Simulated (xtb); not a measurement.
**GFN1-xTB run of CH4Cl2SSi (SMILES CS[SiH](Cl)Cl)**

We compute a structure relaxation of CH4Cl2SSi. 

The calculation is run with xtb 6.7.1.

5 further runs of the same task are left out: 1 that didn't finish, 4 set aside as unsound or not needed.

## (1) The molecule

CH4Cl2SSi: 9 atoms, total charge 0, spin state singlet. As SMILES, `CS[SiH](Cl)Cl`. The run starts from this shape.

Bond lengths: C1–S2 1.826 Å, S2–Si3 2.147 Å, Si3–Cl4 1.714 Å, Si3–Cl5 2.017 Å, C1–H6 1.085 Å, C1–H7 1.086 Å, C1–H8 1.084 Å, Si3–H9 1.444 Å. Some angles: C1–S2–Si3 101.0°, S2–Si3–Cl4 110.6°, S2–Si3–Cl5 110.4°, Cl4–Si3–Cl5 108.0°, S2–C1–H6 109.6°, S2–C1–H7 109.6°, S2–C1–H8 106.5°, S2–Si3–H9 104.6°, Cl4–Si3–H9 111.6°, Cl5–Si3–H9 111.6°.

## (2) A geometry optimisation at GFN1-xTB

The input, xcontrol:

```
$chrg 0
$spin 0
$end
```

The input, input.xyz:

```xyz
9

C     -1.051420    -0.244309     1.131180
S      0.399840     0.816111     0.809540
Si     1.264560    -0.176229    -0.886730
Cl     1.691470    -1.788320    -0.489570
Cl    -0.051560    -0.236729    -2.414290
H     -1.706800    -0.235009     0.266690
H     -0.721390    -1.253929     1.355890
H     -1.559570     0.181091     1.989140
H      2.426200     0.614941    -1.218220
```

Launch:

```
$ xtb input.xyz -o sloppy --gfn 1 -I xcontrol | tee out.txt
```

The program printed:

```text
* xtb version 6.7.1
[...]
          :  # basis functions                  52          :
[...]
          :  # electrons                        32          :
[...]
          :  Hamiltonian                  GFN1-xTB          :
[...]
          :  net charge                          0          :
          :  unpaired electrons                  0          :
[...]
   *** convergence criteria satisfied after 11 iterations ***
[...]
   *** GEOMETRY OPTIMIZATION CONVERGED AFTER 7 ITERATIONS ***
[...]
   *** convergence criteria satisfied after 3 iterations ***
[...]
         ::                     SUMMARY                     ::
         :::::::::::::::::::::::::::::::::::::::::::::::::::::
         :: total energy             -18.512141971111 Eh    ::
         :: gradient norm              0.003823281433 Eh/a0 ::
         :: HOMO-LUMO gap              5.296728885774 eV    ::
         ::.................................................::
         :: SCC energy               -18.614520758673 Eh    ::
         :: -> electrostatic           0.005419245156 Eh    ::
         :: repulsion energy           0.106998866125 Eh    ::
         :: dispersion energy         -0.004620078562 Eh    ::
         :: halogen bond corr.         0.000000000000 Eh    ::
         :: add. restraining           0.000000000000 Eh    ::
         :: total charge              -0.000000000000 e     ::
         :::::::::::::::::::::::::::::::::::::::::::::::::::::
[...]
        16        2.0000           -0.4114288             -11.1955 (HOMO)
        17                         -0.2167776              -5.8988 (LUMO)
[...]
     #   Z sym  total        # sym  WBO       # sym  WBO       # sym  WBO
 ---------------------------------------------------------------------------
     1   6      3.981 --     7      0.993     6      0.993     8      0.992
                             2      0.930
     2  16      2.324 --     3      1.273     1      0.930
     3  14      4.960 --     5      1.345     4      1.337     2      1.273
                             9      0.924
     4  17      1.426 --     3      1.337
     5  17      1.434 --     3      1.345
     6   1      1.009 --     1      0.993
     7   1      1.009 --     1      0.993
     8   1      1.016 --     1      0.992
     9   1      0.993 --     3      0.924
 ---------------------------------------------------------------------------
[...]
          | TOTAL ENERGY              -18.512141971111 Eh   |
          | GRADIENT NORM               0.003823281433 Eh/α |
          | HOMO-LUMO GAP               5.296728885774 eV   |
           -------------------------------------------------
[...]
```

Standard error:

```text
normal termination of xtb
```

Wall time 0.11 s (1 thread of Arm Neoverse V1, shared host).

Steps, from the record of the run:

```
step  energy from the first frame kept (eV)
   0                                 0.0000
   1                                -2.0156
   2                                -2.0401
   3                                -2.0632
   4                                -2.0695
   5                                -2.0733
   6                                -2.0743
```

After the run. Bond lengths: C1–S2 1.827 Å, S2–Si3 2.094 Å, Si3–Cl4 2.036 Å, Si3–Cl5 2.030 Å, C1–H6 1.088 Å, C1–H7 1.088 Å, C1–H8 1.087 Å, Si3–H9 1.446 Å. Some angles: C1–S2–Si3 106.4°, S2–Si3–Cl4 113.8°, S2–Si3–Cl5 114.0°, Cl4–Si3–Cl5 108.0°, S2–C1–H6 111.3°, S2–C1–H7 111.3°, S2–C1–H8 105.8°, S2–Si3–H9 103.5°, Cl4–Si3–H9 108.7°, Cl5–Si3–H9 108.6°.

## (3) What came out

Level: GFN1-xTB.

```
               quantity          value
total energy at the end   -18.51214 Eh
          dipole moment         1.08 D
            HOMO energy      -11.20 eV
            LUMO energy       -5.90 eV
          HOMO–LUMO gap        5.30 eV
      dispersion energy  -12.13 kJ/mol
```

At the final geometry: Bond lengths: C1–S2 1.827 Å, S2–Si3 2.094 Å, Si3–Cl4 2.036 Å, Si3–Cl5 2.030 Å, C1–H6 1.088 Å, C1–H7 1.088 Å, C1–H8 1.087 Å, Si3–H9 1.446 Å. Some angles: C1–S2–Si3 106.4°, S2–Si3–Cl4 113.8°, S2–Si3–Cl5 114.0°, Cl4–Si3–Cl5 108.0°, S2–C1–H6 111.3°, S2–C1–H7 111.3°, S2–C1–H8 105.8°, S2–Si3–H9 103.5°, Cl4–Si3–H9 108.7°, Cl5–Si3–H9 108.6°. The optimisation took 7 steps and changed the energy by -2.074 eV.
